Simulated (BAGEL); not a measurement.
# PBE0/cc-pVDZ (density fitting with qzvpp-jkfit) run of CuNH4S (Cu(NH3)(SH))

Aim: the energy change on altering one bond length of CuNH4S (Cu(NH3)(SH)) at PBE0/cc-pVDZ (density fitting with qzvpp-jkfit), from 2 runs. 

Program for the calculation: BAGEL 1.2.2.

5 further runs of the same task are left out: 4 that didn't finish, 1 set aside as unsound or not needed.

## Step 1: The system as given

The species is CuNH4S (7 atoms), meant as a singlet with charge 0. SMILES: `[NH3]->[Cu][SH]`. The shape comes from GFN2-xTB, which is rough for such elements, and wasn't checked as a minimum. This is one conformer, not always the lowest.

Bond lengths: Cu1–N2 1.922 Å, Cu1–S6 2.154 Å, N2–H3 1.016 Å, N2–H4 1.017 Å, N2–H5 1.017 Å, S6–H7 1.322 Å. Angles: N2–Cu1–S6 176.3°, Cu1–N2–H3 108.4°, Cu1–N2–H4 109.9°, Cu1–N2–H5 110.0°, Cu1–S6–H7 96.6°, H3–N2–H4 109.5°, H3–N2–H5 109.4°, H4–N2–H5 109.6°.

## Step 2: The energy at PBE0/cc-pVDZ (density fitting with qzvpp-jkfit)

File input.json:

```json
{ "bagel": [

{
  "title": "molecule",
  "basis": "cc-pvdz.json",
  "df_basis": "qzvpp-jkfit",
  "angstrom": "true",
  "geometry": [
    { "atom": "Cu", "xyz": [       0.124220,       0.057130,      -0.597190 ] },
    { "atom": "N", "xyz": [       0.150950,       0.051870,       1.324490 ] },
    { "atom": "H", "xyz": [       1.020680,       0.476340,       1.635230 ] },
    { "atom": "H", "xyz": [       0.098490,      -0.903470,       1.668650 ] },
    { "atom": "H", "xyz": [      -0.634620,       0.587300,       1.685380 ] },
    { "atom": "S", "xyz": [       0.223510,       0.112160,      -2.748300 ] },
    { "atom": "H", "xyz": [      -0.983220,      -0.381330,      -2.968250 ] }
  ]
},

{ "title": "ks", "xc_func": "pbe0" },

{ "title": "print", "file": "orbitals.molden", "orbitals": "true" }

]}
```

The basis set cc-pVDZ is read from a file made from the Basis Set Exchange's data (not shown).

Launch:

```
$ BAGEL_NUM_THREADS=1 BAGEL input.json > input.out
```

The program printed:

```text
* using 1 threads per process

  ===============================================================
  ===============================================================

  *** Geometry ***

  { "atom" : "Cu", "xyz" : [      0.234742,      0.107960,     -1.128526 ] },
  { "atom" : "N", "xyz" : [      0.285254,      0.098020,      2.502923 ] },
  { "atom" : "H", "xyz" : [      1.928806,      0.900152,      3.090137 ] },
  { "atom" : "H", "xyz" : [      0.186119,     -1.707311,      3.153291 ] },
  { "atom" : "H", "xyz" : [     -1.199258,      1.109836,      3.184907 ] },
  { "atom" : "S", "xyz" : [      0.422373,      0.211952,     -5.193534 ] },
  { "atom" : "H", "xyz" : [     -1.858017,     -0.720609,     -5.609180 ] },

  Number of auxiliary basis functions:      541

  Since a DF basis is specified, we compute 2- and 3-index integrals:
    o Being stored without compression. Storage requirement is 0.039 GB

  Number of basis functions:       95
  Number of electrons      :       56

    * METHOD: MOLECULE                             0.40

  *** Kohn-Sham DFT ***

    * Removing 11668 points whose weight is below 1.00e-10
    * Grid points: 92674

  === Nuclear Repulsion ===
   234.0348012858

       - DIIS with orbital gradients will be used.

  === KS iteration (pbe0 / cc-pvdz.json) ===
      0      -1888.15639734          0.12162492           0.40
      1      -1895.41740995          0.21123127           0.39
      2      -1774.52560266          0.21299806           0.38
      3      -1990.52855461          0.16368692           0.39
      4      -2061.50789427          0.15747718           0.39
      5      -2087.54771365          0.11193812           0.39
      6      -2081.85138044          0.13689681           0.39
      7      -2035.93745710          0.17794235           0.38
      8      -2080.64140321          0.13679491           0.38
      9      -2053.02294413          0.11658985           0.39
     10      -2084.19414288          0.12698210           0.39
     11      -2086.46167663          0.12208920           0.40
     12      -2086.10438276          0.11818692           0.39
     13      -2008.58654873          0.23230615           0.39
     14      -2076.97270191          0.09478053           0.40
     15      -1985.19423390          0.14000780           0.39
     16      -2082.47695368          0.13767658           0.40
     17      -2090.02605685          0.10005595           0.41
     18      -2086.90525947          0.11531397           0.42
     19      -2086.56882910          0.11769156           0.40
     20      -2071.41847685          0.10273485           0.40
     21      -1995.65484326          0.20932297           0.41
     22      -2094.75722618          0.03981372           0.41
     23      -2093.21536624          0.06462081           0.40
     24      -2093.96005360          0.05161579           0.41
     25      -2094.96911312          0.02898184           0.40
     26      -2090.64201217          0.06319171           0.40
     27      -2095.49534043          0.00735937           0.39
     28      -2095.52044755          0.00507958           0.40
     29      -2095.53734636          0.00079291           0.40
     30      -2095.53782955          0.00022767           0.40
     31      -2095.53784167          0.00016258           0.42
     32      -2095.53785069          0.00003403           0.41
     33      -2095.53785113          0.00001223           0.40
     34      -2095.53785120          0.00000227           0.41
     35      -2095.53785120          0.00000124           0.40
     36      -2095.53785120          0.00000048           0.40
     37      -2095.53785120          0.00000038           0.41
     38      -2095.53785120          0.00000010           0.41
     39      -2095.53785120          0.00000002           0.40
     40      -2095.53785120          0.00000001           0.40
     41      -2095.53785120          0.00000000           0.40
    * SCF iteration converged.

    * Permanent dipole moment:
           (    0.293645,     0.145467,    -3.220983) a.u.

    * METHOD: KS                                  17.38

    * METHOD: PRINT                                0.02

  ===============================================================
```

Run time: 18 s. Hardware: 1 thread of Arm Neoverse V1, shared host; peak memory 0.45 GiB.

## Step 3: The distorted shape at the same level

File input.json:

```json
{ "bagel" : [

{
  "title" : "molecule",
  "basis" : "cc-pvdz.json",
  "df_basis" : "qzvpp-jkfit",
  "angstrom" : "true",
  "geometry" : [
    { "atom" : "Cu", "xyz" : [    0.102836,    0.061338,   -2.134562 ] },
    { "atom" : "N", "xyz" : [    0.150950,    0.051870,    1.324490 ] },
    { "atom" : "H", "xyz" : [    1.020680,    0.476340,    1.635230 ] },
    { "atom" : "H", "xyz" : [    0.098490,   -0.903470,    1.668650 ] },
    { "atom" : "H", "xyz" : [   -0.634620,    0.587300,    1.685380 ] },
    { "atom" : "S", "xyz" : [    0.202126,    0.116368,   -4.285672 ] },
    { "atom" : "H", "xyz" : [   -1.004604,   -0.377122,   -4.505622 ] }
  ]
},
{ "title" : "ks", "xc_func" : "pbe0" },
{ "title" : "print", "file" : "orbitals.molden", "orbitals" : "true" }

]}
```

The basis set cc-pVDZ is read from a file made from the Basis Set Exchange's data (not shown).

Launch:

```
$ BAGEL_NUM_THREADS=1 BAGEL input.json > input.out
```

The program printed:

```text
* using 1 threads per process

  ===============================================================
  ===============================================================

  *** Geometry ***

  { "atom" : "Cu", "xyz" : [      0.194332,      0.115912,     -4.033738 ] },
  { "atom" : "N", "xyz" : [      0.285254,      0.098020,      2.502923 ] },
  { "atom" : "H", "xyz" : [      1.928806,      0.900152,      3.090137 ] },
  { "atom" : "H", "xyz" : [      0.186119,     -1.707311,      3.153291 ] },
  { "atom" : "H", "xyz" : [     -1.199258,      1.109836,      3.184907 ] },
  { "atom" : "S", "xyz" : [      0.381963,      0.219904,     -8.098746 ] },
  { "atom" : "H", "xyz" : [     -1.898426,     -0.712657,     -8.514392 ] },

  Number of auxiliary basis functions:      541

  Since a DF basis is specified, we compute 2- and 3-index integrals:
    o Being stored without compression. Storage requirement is 0.039 GB

  Number of basis functions:       95
  Number of electrons      :       56

    * METHOD: MOLECULE                             0.38

  *** Kohn-Sham DFT ***

    * Removing 10271 points whose weight is below 1.00e-10
    * Grid points: 94071

  === Nuclear Repulsion ===
   196.5150063640

       - DIIS with orbital gradients will be used.

  === KS iteration (pbe0 / cc-pvdz.json) ===
      0      -1879.86464829          0.12241851           0.41
      1      -1818.17996147          0.18269500           0.39
      2      -1837.57877387          0.22659627           0.39
      3      -2050.70241424          0.12759382           0.40
      4      -2080.62017313          0.09646419           0.40
      5      -2093.04214925          0.06871042           0.40
      6      -2064.79862580          0.10787761           0.40
      7      -2080.82097441          0.10125646           0.40
      8      -2092.58399038          0.06048324           0.39
      9      -2075.82577013          0.17561071           0.40
     10      -2094.94670941          0.02709103           0.41
     11      -2095.16055270          0.01933635           0.40
     12      -2095.47237666          0.00395279           0.42
     13      -2095.48942142          0.00080749           0.40
     14      -2095.48990033          0.00030863           0.40
     15      -2095.48995503          0.00006228           0.41
     16      -2095.48995665          0.00003606           0.41
     17      -2095.48995707          0.00002148           0.40
     18      -2095.48995723          0.00000371           0.40
     19      -2095.48995724          0.00000200           0.42
     20      -2095.48995724          0.00000060           0.41
     21      -2095.48995724          0.00000020           0.40
     22      -2095.48995724          0.00000008           0.39
     23      -2095.48995724          0.00000009           0.39
     24      -2095.48995724          0.00000003           0.39
     25      -2095.48995724          0.00000001           0.41
     26      -2095.48995724          0.00000000           0.41
    * SCF iteration converged.

    * Permanent dipole moment:
           (    0.303034,     0.144027,    -2.654752) a.u.

    * METHOD: KS                                  11.47

    * METHOD: PRINT                                0.02

  ===============================================================
```

Wall time 12 s (1 thread of Arm Neoverse V1, shared host); peak memory 0.46 GiB.

## Step 4: Outcome

Level: PBE0/cc-pVDZ (density fitting with qzvpp-jkfit).

| quantity | value |
| --- | --- |
| first shape: total energy | -2095.53785 Eh |
| first shape: dipole moment | 8.23 D |
| first shape: HOMO energy | -5.32 eV |
| first shape: LUMO energy | -0.62 eV |
| first shape: HOMO–LUMO gap | 4.70 eV |
| distorted shape: total energy | -2095.48996 Eh |
| distorted shape: dipole moment | 6.80 D |
| distorted shape: HOMO energy | -5.79 eV |
| distorted shape: LUMO energy | -1.70 eV |
| distorted shape: HOMO–LUMO gap | 4.09 eV |
| energy change with the Cu1–N2 bond stretched from 1.922 to 3.459 Å | 1.303 eV |

**Reading.** With the Cu1–N2 bond stretched from 1.922 to 3.459 Å the energy rises by 1.30 eV (30 kcal/mol). The first shape isn't relaxed at this level, so the change isn't measured from a minimum. 
